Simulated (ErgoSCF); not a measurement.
**One shape, several levels: [SiF5]− (SMILES F[Si-](F)(F)(F)F)**

We compute a comparison of 3 runs (HF/def2-SVP, B3LYP/def2-SVP, PBE0/def2-SVP) of [SiF5]−. 

Program for the calculation: ErgoSCF 3.8.

**1. The molecule**

[SiF5]−: 6 atoms, total charge -1, spin state singlet. SMILES: `F[Si-](F)(F)(F)F`. The coordinates come from a PBE0-D4/def2-TZVPD relaxation.

Bond lengths: F1–Si2 1.669 Å, Si2–F3 1.628 Å, Si2–F4 1.628 Å, Si2–F5 1.669 Å, Si2–F6 1.627 Å. Angles: F1–Si2–F3 90.0°, F1–Si2–F4 90.0°, F1–Si2–F5 180.0°, F1–Si2–F6 90.0°, F3–Si2–F4 120.0°, F3–Si2–F5 90.0°, F3–Si2–F6 120.0°, F4–Si2–F5 90.0°, F4–Si2–F6 120.0°, F5–Si2–F6 90.0°.

**2. The energy at HF/def2-SVP (run 1)**

Contents of job.ego:

```
set_nthreads("env")
molecule_inline Angstrom
F  -0.716900 -1.106000 1.023500
Si 0.000000 0.000000 0.000000
F  -1.466700 0.583500 -0.396400
F  0.651500 -1.218400 -0.860200
F  0.716500 1.105800 -1.024000
F  0.815500 0.635100 1.257000
EOF
spin_polarization = 0
tmpdir = "."
scf.use_diagonalization = 1
charge = -1
scf.max_number_of_iterations = 120
scf.output_mulliken_pop = 1
basis = "def2-SVP"
run "HF"
```

The basis set def2-SVP is read from a file made from the Basis Set Exchange's data (not shown).

Run with:

```sh
$ ergo job.ego
```

Output:

```text
[...]
INSC SCF_general constructor, number of basis functions: 88
[...]
INSC Energy   1 =       -406.35274011710
[...]
INDE E_LUMO =          0.41524602476
[...]
INSC Energy  12 =       -785.98005103239  ( diff     -0.000000000013642 )
[...]
RESC CONVERGED after  12 iterations.
RESC FINAL ENERGY:       -785.98005103239
[...]
INSC SCF: dipole_moment_x [atomic units] =       0.00016700
INSC SCF: dipole_moment_y [atomic units] =       0.00005303
INSC SCF: dipole_moment_z [atomic units] =       0.00021478
[...]
```

It took 40 s on 1 thread of Arm Neoverse N1, shared host; peak memory 0.26 GiB.

**3. The energy at B3LYP/def2-SVP (run 2)**

Contents of job.ego:

```
set_nthreads(1)
molecule_inline Angstrom
F  -0.716900 -1.106000 1.023500
Si 0.000000 0.000000 0.000000
F  -1.466700 0.583500 -0.396400
F  0.651500 -1.218400 -0.860200
F  0.716500 1.105800 -1.024000
F  0.815500 0.635100 1.257000
EOF
charge = -1
XC.sparse_mode = 0
scf.use_diagonalization = 1
basis = "def2-SVP"
scf.output_mulliken_pop = 1
XC.radint = 1e-11
scf.max_number_of_iterations = 120
tmpdir = "."
scf.convergence_threshold = 1e-06
XC.angint = 41
run "B3LYP-G"
```

The basis set def2-SVP is read from a file made from the Basis Set Exchange's data (not shown).

Run with:

```sh
$ ergo job.ego
```

Output:

```text
[...]
INDF Weighted mixed functional:
[...]
INSC Energy   1 =       -422.46469874123
[...]
INDE E_LUMO =          0.27674328455
[...]
INSC Energy  12 =       -788.58744267474  ( diff     -0.000000000036835 )
[...]
RESC CONVERGED after  12 iterations.
RESC FINAL ENERGY:       -788.58744267474
[...]
INSC SCF: dipole_moment_x [atomic units] =       0.00016034
INSC SCF: dipole_moment_y [atomic units] =       0.00005621
INSC SCF: dipole_moment_z [atomic units] =       0.00021398
[...]
```

It took 49 s on 1 thread of Arm Neoverse N1, shared host; peak memory 0.44 GiB.

**4. The energy at PBE0/def2-SVP (run 3)**

Contents of mol.xyz:

```xyz
6

F     -0.716900    -1.106000     1.023500
Si     0.000000     0.000000     0.000000
F     -1.466700     0.583500    -0.396400
F      0.651500    -1.218400    -0.860200
F      0.716500     1.105800    -1.024000
F      0.815500     0.635100     1.257000
```

Contents of job.ego:

```
set_nthreads("env")
molecule "mol.xyz"
scf.output_mulliken_pop = 1
XC.radint = 1e-11
charge = -1
basis = "def2-SVP"
scf.convergence_threshold = 1e-06
scf.max_number_of_iterations = 120
XC.angint = 41
XC.sparse_mode = 0
tmpdir = "."
scf.use_diagonalization = 1
run "PBE0"
```

The basis set def2-SVP is read from a file made from the Basis Set Exchange's data (not shown).

Run with:

```sh
$ ergo job.ego
```

Output:

```text
[...]
INDF Weighted mixed functional:
[...]
INSC Energy   1 =       -421.42802389016
[...]
INDE E_LUMO =          0.28913603597
[...]
INSC Energy  12 =       -787.98319125508  ( diff     -0.000000000021828 )
[...]
RESC CONVERGED after  12 iterations.
RESC FINAL ENERGY:       -787.98319125508
[...]
INSC SCF: dipole_moment_x [atomic units] =       0.00016281
INSC SCF: dipole_moment_y [atomic units] =       0.00006088
INSC SCF: dipole_moment_z [atomic units] =       0.00021422
[...]
```

It took 49 s on 1 thread of Arm Neoverse N1, shared host; peak memory 0.44 GiB.

**5. The series**

```csv
run,level,integration grid,radint,energy (Eh),wall time
1,HF/def2-SVP,–,–,-785.980051,40 s
2,B3LYP/def2-SVP,Turbo,1e-11,-788.587443,49 s
3,PBE0/def2-SVP,Turbo,1e-11,-787.983191,49 s
```

**6. Outcome**

| quantity | value |
| --- | --- |
| run 3: total energy | -787.98319 Eh |

In words: Totals of different functionals can't be ranked against each other. All runs together took 2.3 min, the longest 49 s.
